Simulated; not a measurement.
**H8N4Si: single point in a Gaussian basis, by script**

Aim: a single point in a Gaussian basis, for H8N4Si, run from a script. SMILES: N[Si](N)(N)N.

Computed with an electronic-structure code, driven from Python. Level of theory: B3LYP/def2-TZVP.

## Step 1: The structure

Bond lengths: N1–Si2 1.557 Å, Si2–N3 1.630 Å, Si2–N4 1.652 Å, Si2–N5 1.617 Å, N1–H6 1.042 Å, N1–H7 1.041 Å, N3–H8 0.947 Å, N3–H9 1.067 Å, N4–H10 1.056 Å, N4–H11 1.005 Å, N5–H12 1.023 Å, N5–H13 0.998 Å. Angles (14 of 18 angles, heavy atoms first): N1–Si2–N3 109.0°, N1–Si2–N4 110.5°, N1–Si2–N5 109.2°, N3–Si2–N4 111.0°, N3–Si2–N5 110.9°, N4–Si2–N5 106.3°, Si2–N1–H6 112.2°, Si2–N1–H7 111.1°, Si2–N3–H8 107.5°, Si2–N3–H9 106.7°, Si2–N4–H10 102.4°, Si2–N4–H11 105.1°, Si2–N5–H12 110.4°, Si2–N5–H13 107.1°.

No structure file is read: the coordinates are typed or built in the script.

## Step 2: The script

Input file h8n4si.py:

```python
import json

import dft as az

mol = (
    az.Crystal.molecule()
    .atom("N", (-0.9521, 1.2044, -0.2655))
    .atom("Si", (-0.0114, -0.0091, -0.0042))
    .atom("N", (-0.8632, -1.1928, 0.7235))
    .atom("N", (0.652, -0.5426, -1.4194))
    .atom("N", (1.2243, 0.4664, 0.9246))
    .atom("H", (-1.0822, 1.793, 0.585))
    .atom("H", (-0.5127, 1.8854, -0.9185))
    .atom("H", (-1.7147, -1.2273, 0.3099))
    .atom("H", (-0.9976, -0.8941, 1.7391))
    .atom("H", (-0.194, -0.643, -2.0426))
    .atom("H", (0.8942, -1.5036, -1.2502))
    .atom("H", (1.7254, -0.3455, 1.2942))
    .atom("H", (1.8526, 0.974, 0.3388))
)

setup = mol.calculation().basis(gaussian="def2-TZVP").functional("B3LYP")
r = setup.session().plan(threads=1).execute().report

print(f"E = {r['free_energy_ev']:.6f} eV = {r['free_energy_ev'] / 27.211386246:.7f} Ha")
print("converged:", r["converged"], " doubts:", r["published_state_doubts"] or "none")

state = r["mean_field"]["state"]
print(f"mean field: {state['energy']['hartree']:.7f} Ha, <S^2> = {abs(state['spin_squared']):.4f}, stability: {state.get('stability', {}).get('kind')}")
with open("h8n4si.json", "w") as handle:
    json.dump({k: r[k] for k in ("free_energy_ev", "reference_energy_ev", "n_occupied", "n_virtual")}, handle, indent=1)
```

## Step 3: Launch

On the command line:

```bash
> python h8n4si.py
```

The log of the run:

```text
E = -13973.315046 eV = -513.5098565 Ha
converged: True  doubts: none
mean field: -513.5098565 Ha, <S^2> = 0.0000, stability: minimum
```

Wall time 6.9 s (1 thread of Arm Neoverse V2, shared host); peak memory 0.43 GiB.

h8n4si.json, as written:

```json
{
 "free_energy_ev": -13973.315046001011,
 "reference_energy_ev": -13973.315046001011,
 "n_occupied": [
  25,
  25
 ],
 "n_virtual": [
  184,
  184
 ]
}
```

Lines on the test bed's own set-up are left out of the output.

## Step 4: Size and end state of the run

From the engine's report, whether the script printed it or not:

```csv
item,value
SCF cycles in all,16
orbitals,209
total energy (eV),-13973.31505
```

## Step 5: The same input on the command line

The engine's input of that run, saved to a file, gives the whole log.

Input file input.yaml:

```yaml
crystal:
  periodic: [false, false, false]
  atoms:
    - { symbol: "N", position_ang: [-0.9521, 1.2044, -0.2655] }
    - { symbol: Si, position_ang: [-0.0114, -0.0091, -0.0042] }
    - { symbol: "N", position_ang: [-0.8632, -1.1928, 0.7235] }
    - { symbol: "N", position_ang: [0.652, -0.5426, -1.4194] }
    - { symbol: "N", position_ang: [1.2243, 0.4664, 0.9246] }
    - { symbol: H, position_ang: [-1.0822, 1.793, 0.585] }
    - { symbol: H, position_ang: [-0.5127, 1.8854, -0.9185] }
    - { symbol: H, position_ang: [-1.7147, -1.2273, 0.3099] }
    - { symbol: H, position_ang: [-0.9976, -0.8941, 1.7391] }
    - { symbol: H, position_ang: [-0.194, -0.643, -2.0426] }
    - { symbol: H, position_ang: [0.8942, -1.5036, -1.2502] }
    - { symbol: H, position_ang: [1.7254, -0.3455, 1.2942] }
    - { symbol: H, position_ang: [1.8526, 0.974, 0.3388] }
basis:
  gaussian: { orbitals: def2-TZVP }
hamiltonian:
  xc: b3lyp
```

On the command line:

```bash
> dft run input.yaml --threads 1 --pin off --max-ram 4096MiB --backend cpu --events-out ev --progress --plain --runs-dir out
```

The log of the run:

```text
Warning: RAYON_NUM_THREADS=1 ignored (pool sized by the plan → 1); use --threads N
Engine: dft, aarch64-unknown-linux-gnu
Functional definition: B3LYP
  parameter a0 = 0.2
  parameter ax = 0.72
  parameter ac = 0.81
  exchange = (1 - a0 - ax)*slater_x + ax*b88_x + a0*exact_x
  correlation = (1 - ac)*vwn_rpa_c + ac*lyp_c
1233 factors; their error is unknown
mean field evaluation 1: about -13948.2627 eV, gradient 1.2e2 eV
mean field evaluation 2: about -13914.8442 eV, gradient 1.6e2 eV
mean field evaluation 4: about -13973.2157 eV, gradient 6.2e0 eV
mean field evaluation 8: about -13973.3146 eV, gradient 3.6e-1 eV
mean field evaluation 16: about -13973.3148 eV, gradient 2.5e-5 eV
mean field -13973.31478500 eV, -513.5098468956 hartree, gradient 2.5e-5 eV, S^2 0.000000; 0 other end points of the search recorded, 0 dependent functions left out
reference -13973.31504600 eV, -513.5098564874 hartree; 25, 25 occupied and 184, 184 virtual orbitals, 1233 factors
Total energy: -13973.31504600 eV, -513.5098564874 hartree
```

It took 6.5 s on 1 thread of Arm Neoverse V2, shared host; peak memory 0.37 GiB.

Script and command line differ by 0.000 meV in the energy.

## Step 6: What came out

| quantity | value |
| --- | --- |
| total energy | -13973.3150 eV |

The run converged in 16 cycles with 209 orbitals. Reading the output:
- The geometry is a force-field or estimated start, not a minimum of this method, and the basis set is short of its limit.
- b3lyp holds the VWN-RPA fit, as in Gaussian; the form of ORCA and Turbomole is b3lyp5.
